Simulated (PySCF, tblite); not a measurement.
# C3H9BrSSi2: geometry, infrared bands and NMR shifts

What infrared bands and NMR shifts should C3H9BrSSi2 (`[SiH3]SC[SiH2]/C=C\Br`) show?

Programs: tblite 0.8.0 and PySCF 2.14.0, with density-fitted response routines of our own. Each step states its level of theory. These are calculated values for one molecule in the gas phase, unless marked as measured. Atoms count from 0, in the outputs and in this text.

**1. The molecule as given**

16 atoms, charge 0, multiplicity 1; geometry from: force field or distance geometry start.

Bonds of the start (Å): Si0–S1 2.17, S1–C2 1.81, C2–Si3 1.86, Si3–C4 1.85, C4–C5 1.33, C5–Br6 1.91, Si0–H7 1.47, Si0–H8 1.48, Si0–H9 1.45, C2–H10 1.12, C2–H11 1.09, Si3–H12 1.46, Si3–H13 1.48, C4–H14 1.10, C5–H15 1.07.

**2. Optimising the geometry with GFN2-xTB**

What the job is given:

```
{"job": {"kind": "relax", "xc": "GFN2-xTB", "basis": "xTB"}, "charge": 0, "multiplicity": 1}
Si     3.633100     0.610800     0.438100
S      2.069500    -0.733700    -0.239700
C      0.523400     0.025100     0.309300
Si    -0.988400    -0.943400    -0.163100
C     -2.402400     0.248300    -0.200300
C     -3.494600     0.032400     0.527800
Br    -3.616100    -1.510500     1.651500
H      4.612100     0.835300    -0.634200
H      2.989300     1.929500     0.665500
H      4.259400     0.179200     1.675700
H      0.565100     0.041100     1.429000
H      0.544300     1.044700    -0.080300
H     -0.849800    -1.689400    -1.409200
H     -1.250600    -1.928200     0.909200
H     -2.302400     1.124200    -0.851900
H     -4.299400     0.743500     0.496200
```

Launch:

```bash
OMP_NUM_THREADS=1 python probes_run.py task.json out
```

This one command runs all jobs of the session in turn.

What it wrote:

```text
step      E/eV     max force
  0    -592.21895    1.696
  1    -592.33647    1.142
  2    -592.42205    0.892
  3    -592.49320    0.824
  4    -592.55573    0.436
  5    -592.57420    0.332
  6    -592.58779    0.337
  7    -592.60354    0.367
  8    -592.61934    0.370
  9    -592.63231    0.257
 10    -592.64105    0.204
 11    -592.64654    0.199
 12    -592.65180    0.227
 13    -592.65706    0.188
 14    -592.66082    0.141
 15    -592.66323    0.116
 16    -592.66509    0.141
 17    -592.66698    0.122
 18    -592.66877    0.118
 19    -592.66994    0.078
 20    -592.67055    0.064
 21    -592.67101    0.056
 22    -592.67156    0.078
 23    -592.67219    0.078
 24    -592.67277    0.063
 25    -592.67320    0.065
 26    -592.67351    0.052
 27    -592.67373    0.033
 28    -592.67389    0.033
 29    -592.67404    0.036
 30    -592.67425    0.052
 31    -592.67452    0.061
 32    -592.67479    0.053
 33    -592.67504    0.039
 34    -592.67530    0.042
 35    -592.67568    0.063
 36    -592.67628    0.097
 37    -592.67705    0.110
 38    -592.67794    0.090
 39    -592.67912    0.116
 40    -592.68104    0.143
 41    -592.68418    0.184
 42    -592.68850    0.234
 43    -592.69323    0.202
 44    -592.69681    0.160
 45    -592.69132    0.363
 46    -592.70055    0.129
 47    -592.70214    0.110
 48    -592.70726    0.120
 49    -592.70913    0.123
 50    -592.71158    0.082
 51    -592.71268    0.077
 52    -592.71335    0.066
 53    -592.71462    0.061
 54    -592.71533    0.064
 55    -592.71623    0.073
 56    -592.71672    0.054
 57    -592.71710    0.041
 58    -592.71751    0.045
 59    -592.71820    0.055
 60    -592.71921    0.069
 61    -592.72000    0.079
 62    -592.72044    0.095
 63    -592.72099    0.058
 64    -592.72141    0.053
 65    -592.72229    0.068
 66    -592.72356    0.104
 67    -592.72519    0.098
 68    -592.72646    0.072
 69    -592.72716    0.060
 70    -592.72745    0.073
 71    -592.72794    0.054
 72    -592.72868    0.080
 73    -592.73006    0.096
 74    -592.73213    0.093
 75    -592.73402    0.100
 76    -592.73613    0.119
 77    -592.73753    0.095
 78    -592.73893    0.089
 79    -592.73995    0.087
 80    -592.74148    0.073
 81    -592.74269    0.074
 82    -592.74394    0.089
 83    -592.74510    0.081
 84    -592.74651    0.095
 85    -592.74851    0.142
 86    -592.75085    0.185
 87    -592.75404    0.159
 88    -592.75699    0.153
 89    -592.75953    0.122
 90    -592.76129    0.115
 91    -592.76504    0.119
 92    -592.76706    0.156
 93    -592.76779    0.129
 94    -592.76932    0.122
 95    -592.77014    0.116
 96    -592.77132    0.085
 97    -592.77445    0.074
 98    -592.77519    0.056
 99    -592.77575    0.064
100    -592.77612    0.066
101    -592.77681    0.063
102    -592.77744    0.055
103    -592.77784    0.068
104    -592.77816    0.045
105    -592.77840    0.036
106    -592.77873    0.037
107    -592.77890    0.039
108    -592.77910    0.039
109    -592.77927    0.029
110    -592.77944    0.023
111    -592.77957    0.023
112    -592.77964    0.020
113    -592.77969    0.016
114    -592.77973    0.017
115    -592.77978    0.021
116    -592.77984    0.023
117    -592.77993    0.022
118    -592.78006    0.025
119    -592.78025    0.028
120    -592.78046    0.034
121    -592.78062    0.030
122    -592.78075    0.025
123    -592.78089    0.026
124    -592.78107    0.032
125    -592.78130    0.049
126    -592.78153    0.054
127    -592.78174    0.040
128    -592.78195    0.025
129    -592.78214    0.035
130    -592.78232    0.040
131    -592.78248    0.030
132    -592.78260    0.025
133    -592.78270    0.021
134    -592.78277    0.018
135    -592.78282    0.016
136    -592.78285    0.016
137    -592.78289    0.016
138    -592.78293    0.019
139    -592.78299    0.026
140    -592.78306    0.024
141    -592.78314    0.023
142    -592.78323    0.024
143    -592.78332    0.025
144    -592.78340    0.025
145    -592.78347    0.021
146    -592.78353    0.018
147    -592.78357    0.015
148    -592.78362    0.016
149    -592.78366    0.014
150    -592.78370    0.016
151    -592.78374    0.016
152    -592.78378    0.017
153    -592.78384    0.019
154    -592.78391    0.023
155    -592.78398    0.021
156    -592.78405    0.019
157    -592.78410    0.020
158    -592.78417    0.024
159    -592.78427    0.025
160    -592.78439    0.024
161    -592.78451    0.024
162    -592.78458    0.015
163    -592.78463    0.014
164    -592.78466    0.014
165    -592.78469    0.014
166    -592.78473    0.014
167    -592.78478    0.019
168    -592.78488    0.028
169    -592.78503    0.034
170    -592.78522    0.034
171    -592.78538    0.022
172    -592.78547    0.019
173    -592.78551    0.013
174    -592.78555    0.018
175    -592.78559    0.016
176    -592.78564    0.043
177    -592.78569    0.026
178    -592.78580    0.023
179    -592.78595    0.036
180    -592.78623    0.043
181    -592.78663    0.054
182    -592.78700    0.049
183    -592.78719    0.034
184    -592.78734    0.024
185    -592.78738    0.014
186    -592.78742    0.010
```

Relaxation path: (not every step is listed)

```tsv
step	energy from step 0 (eV)	largest force (eV/Å)
0	0.0000	1.6959
1	-0.1175	1.1418
2	-0.2031	0.8924
3	-0.2743	0.8235
4	-0.3368	0.4364
5	-0.3553	0.3320
6	-0.3688	0.3368
7	-0.3846	0.3674
8	-0.4004	0.3697
25	-0.4543	0.0652
42	-0.4696	0.2340
59	-0.4993	0.0551
76	-0.5172	0.1192
93	-0.5488	0.1290
110	-0.5605	0.0235
127	-0.5628	0.0404
144	-0.5645	0.0254
161	-0.5656	0.0239
178	-0.5669	0.0230
181	-0.5677	0.0544
182	-0.5681	0.0490
183	-0.5682	0.0337
184	-0.5684	0.0243
185	-0.5684	0.0144
186	-0.5685	0.0098
```

Close pairs (by a distance rule), those that changed most:

```tsv
bond	before (Å)	after (Å)	change (Å)
C2–Si3	1.857	1.899	+0.042
Si3–C4	1.850	1.888	+0.038
C2–H10	1.121	1.088	-0.033
Si0–S1	2.171	2.140	-0.030
Si0–H8	1.485	1.460	-0.025
C5–Br6	1.913	1.889	-0.024
Si0–H7	1.469	1.449	-0.020
S1–C2	1.808	1.826	+0.019
```

The next job starts from the end point, and lists it.

**3. Infrared spectrum with GFN2-xTB**

What the job is given:

```
{"job": {"kind": "ir", "xc": "GFN2-xTB", "basis": "xTB"}, "charge": 0, "multiplicity": 1}
Si     3.650866     0.590056     0.272196
S      2.077351    -0.821277    -0.064461
C      0.630119     0.230533     0.301799
Si    -0.914846    -0.855619     0.104221
C     -2.387662     0.270542     0.460236
C     -3.633461    -0.164679     0.406669
Br    -4.049318    -1.955904    -0.025525
H      4.857372    -0.158183    -0.019542
H      3.433519     1.721156    -0.625028
H      3.564208     1.037202     1.659424
H      0.742544     0.612358     1.314064
H      0.643780     1.069539    -0.390367
H     -0.984660    -1.359800    -1.268687
H     -0.872870    -1.942916     1.083959
H     -2.245675     1.311208     0.720377
H     -4.518864     0.424729     0.594222
```

What it wrote:

```text
mode    cm-1     km/mol
  1      19.8      0.31
  2      45.1      0.05
  3      51.8      0.76
  4      67.2      0.06
  5      88.6      1.40
  6     115.8      0.08
  7     168.7      3.11
  8     190.6      2.67
  9     281.7      1.76
 10     441.3      7.23
 11     462.6     40.34
 12     511.6     45.02
 13     534.5     64.31
 14     556.3     53.38
 15     593.5      2.82
 16     596.4      9.36
 17     699.5    103.78
 18     705.6     26.88
 19     718.1    473.50
 20     732.9     17.36
 21     742.1    181.60
 22     748.8     55.45
 23     767.3    316.97
 24     771.9     70.36
 25     791.9    399.72
 26     802.0    135.19
 27     887.7      0.03
 28    1062.2     15.86
 29    1142.3     18.67
 30    1163.1      3.93
 31    1262.2     42.62
 32    1436.4      9.70
 33    1628.9    166.91
 34    2265.6    211.46
 35    2270.1     66.50
 36    2281.4    368.08
 37    2298.0    138.77
 38    2389.2    226.83
 39    2982.2     21.50
 40    2987.9      9.77
 41    3042.1      5.52
 42    3059.1     18.33
```

The strongest bands and the atoms that carry them (share of the mass-weighted mode):

```tsv
cm⁻¹	km/mol	atoms
718	473.5	H13 41 %, H12 41 %
742	181.6	H7 26 %, H11 15 %, H10 15 %, C2 13 %
767	317.0	H7 32 %, H9 26 %, H8 25 %
792	399.7	C2 28 %, H9 19 %, H8 19 %, Si3 14 %
1629	166.9	C4 52 %, C5 45 %
2266	211.5	H12 49 %, H13 46 %
2281	368.1	H9 49 %, H8 46 %
2389	226.8	H7 97 %
```

**4. NMR shieldings: PBE0/pcSseg-1**

Settings changed since step 3:

```diff
@@ -1,2 +1,2 @@
-{"job": {"kind": "ir", "xc": "GFN2-xTB", "basis": "xTB"}, "charge": 0, "multiplicity": 1}
+{"job": {"kind": "nmr", "xc": "PBE0", "basis": "pcSseg-1"}, "charge": 0, "multiplicity": 1}
 Si     3.650866     0.590056     0.272196
```

Level: GIAO PBE0/pcSseg-1 NMR shielding, non-relativistic, gas phase.

What it wrote:

```text
coarse grid: 64264 points
cycle   1  E = -3669.8541241094  dE = -7.092e-01  |g| = 7.708e-01  |ddm| = 3.787e+00
cycle   2  E = -3669.8385484789  dE =  1.558e-02  |g| = 5.724e-01  |ddm| = 8.219e-01
cycle   3  E = -3669.8817283297  dE = -4.318e-02  |g| = 2.515e-01  |ddm| = 6.612e-01
cycle   4  E = -3669.8978109345  dE = -1.608e-02  |g| = 6.243e-02  |ddm| = 2.602e-01
cycle   5  E = -3669.8986490287  dE = -8.381e-04  |g| = 1.252e-02  |ddm| = 6.276e-02
cycle   6  E = -3669.8986912763  dE = -4.225e-05  |g| = 3.207e-03  |ddm| = 1.882e-02
cycle   7  E = -3669.8986941082  dE = -2.832e-06  |g| = 1.160e-03  |ddm| = 4.905e-03
final grid: 130648 points
cycle   8  E = -3669.8986493157  dE =  1.992e-07  |g| = 1.481e-03  |ddm| = 3.525e-03
cycle   9  E = -3669.8986487959  dE =  5.198e-07  |g| = 2.021e-03  |ddm| = 4.066e-03
cycle  10  E = -3669.8986499042  dE = -1.108e-06  |g| = 1.569e-04  |ddm| = 2.336e-03
cycle  11  E = -3669.8986499105  dE = -6.248e-09  |g| = 1.780e-05  |ddm| = 1.764e-04
cycle  12  E = -3669.8986499105  dE = -6.639e-11  |g| = 9.706e-06  |ddm| = 2.940e-05
converged SCF energy = -3669.8986499105

GIAO shielding tensors (ppm)
atom      isotropic    diamagn.    paramagn.     s11        s22        s33       span
  0 Si     396.913     879.774    -482.861    346.249    383.620    460.871    114.622
  1 S      723.002    1058.374    -335.372    607.800    633.207    927.999    320.199
  2 C      174.868     258.024     -83.155    163.612    166.859    194.134     30.522
  3 Si     403.273     879.753    -476.480    377.680    386.549    445.591     67.911
  4 C       47.829     260.250    -212.421    -65.475     57.191    151.771    217.247
  5 C       36.219     246.978    -210.759    -79.680     67.846    120.492    200.172
  6 Br    2019.374    3123.938   -1104.563   1440.385   1885.599   2732.139   1291.754
  7 H       27.059      28.348      -1.290     23.190     24.486     33.500     10.309
  8 H       27.110      29.092      -1.983     23.149     25.390     32.790      9.641
  9 H       27.104      28.933      -1.829     23.100     25.396     32.814      9.714
 10 H       30.053      34.233      -4.179     23.835     29.845     36.480     12.645
 11 H       30.017      34.785      -4.769     23.766     29.740     36.544     12.778
 12 H       27.049      28.835      -1.786     22.028     28.620     30.498      8.470
 13 H       27.046      28.818      -1.772     22.055     28.570     30.512      8.456
 14 H       25.368      32.049      -6.681     23.523     23.659     28.921      5.398
 15 H       24.549      27.244      -2.695     19.372     26.021     28.255      8.883
```

Wall time 63 s (1 thread of Arm Neoverse N1, shared host); peak memory 1.1 GiB.

The references, computed at this level on geometries of the same kind, shield at (ppm): 1H TMS 31.72, 13C TMS 186.9, 29Si TMS 349.2, 33S CS2 504, 79Br HBr 2622. Their shielding less the atom's gives the shift. The references are single molecules in the gas phase. Atoms listed in one row are averaged.

```tsv
atoms	environment	σ (ppm)	δ (ppm)	δ scaled to CDCl3
C5	alkene CH	36.2	150.7	130.3
C4	alkene CH	47.8	139.1	133.8
C2	sp3 CH2 bonded to S and Si	174.9	12.1	5.4
H15	hydrogen on an alkene CH	24.55	7.17	6.86
H14	hydrogen on an alkene CH	25.37	6.35	6.09
H12, H13	hydrogen on a silicon bonded to 2 C	27.05	4.67	–
H7, H8, H9	hydrogen on a silicon bonded to S	27.09	4.63	–
H10, H11	hydrogen on an sp3 CH2 bonded to S and Si	30.03	1.68	1.69
Si0	silicon bonded to S, 3 H	396.9	-47.8	–
Si3	silicon bonded to 2 C, 2 H	403.3	-54.1	–
S1	sulfur bonded to C, Si	723	-219	–
Br6	bromine bonded to C	2019	603	–
```

The scaled column applies a straight-line fit of computed shieldings to shifts measured in CDCl3, with any fitted terms for Cl, Br or S neighbours (root-mean-square error 0.16 ppm for H, 1.9 ppm for C).

Charges from the same density, by scheme (e):

```tsv
atoms	Mulliken	IAO	Hirshfeld	ESP fit
Si0	0.48	0.55	0.29	0.35
S1	-0.29	-0.18	-0.10	-0.27
C2	-0.67	-0.62	-0.16	-0.50
Si3	0.77	0.77	0.31	0.50
C4	-0.41	-0.44	-0.15	-0.18
C5	-0.09	-0.19	-0.04	-0.33
Br6	-0.12	0.02	0.01	-0.02
```

Mayer bond orders: Si0–S1 0.96, S1–C2 1.00, C2–Si3 0.84, Si3–C4 0.84, C4–C5 1.89, C5–Br6 1.05.

**5. Outcome**

```
                                                              quantity                             value
                             strongest single infrared mode (GFN2-xTB)              718 cm⁻¹, 474 km/mol
                                          zero-point energy (GFN2-xTB)                     63.4 kcal/mol
                                13C shifts against TMS (PBE0/pcSseg-1)            150.7, 139.1, 12.1 ppm
1H shifts against TMS (PBE0/pcSseg-1, means over atoms taken as alike)  7.17, 6.35, 4.67, 4.63, 1.68 ppm
                               29Si shifts against TMS (PBE0/pcSseg-1)                  -47.8, -54.1 ppm
                                33S shifts against CS2 (PBE0/pcSseg-1)                          -219 ppm
                               79Br shifts against HBr (PBE0/pcSseg-1)                           603 ppm
```

In words: The optimisation took 186 steps and gained 0.568 eV; among the close pairs (by a distance rule), C2–Si3 changed most, from 1.857 to 1.899 Å. No mode is imaginary among the 42: a minimum at this level. The strongest single mode, at 718 cm⁻¹, moves mainly H13 and H12. Unscaled tight-binding wavenumbers are off by several per cent, some by more. Its intensities can rank the bands wrongly. C5 stands next to heavy halogen, whose spin-orbit shielding this run leaves out, so the computed shift lies too far downfield, most of all for carbon beside Br or I. At PBE0/pcSseg-1: Shielding is most anisotropic at Br6 (span 1292 ppm, paramagnetic term -1105 ppm). Spin-orbit coupling is left out, which matters for shieldings and couplings at and beside the heavy atoms.
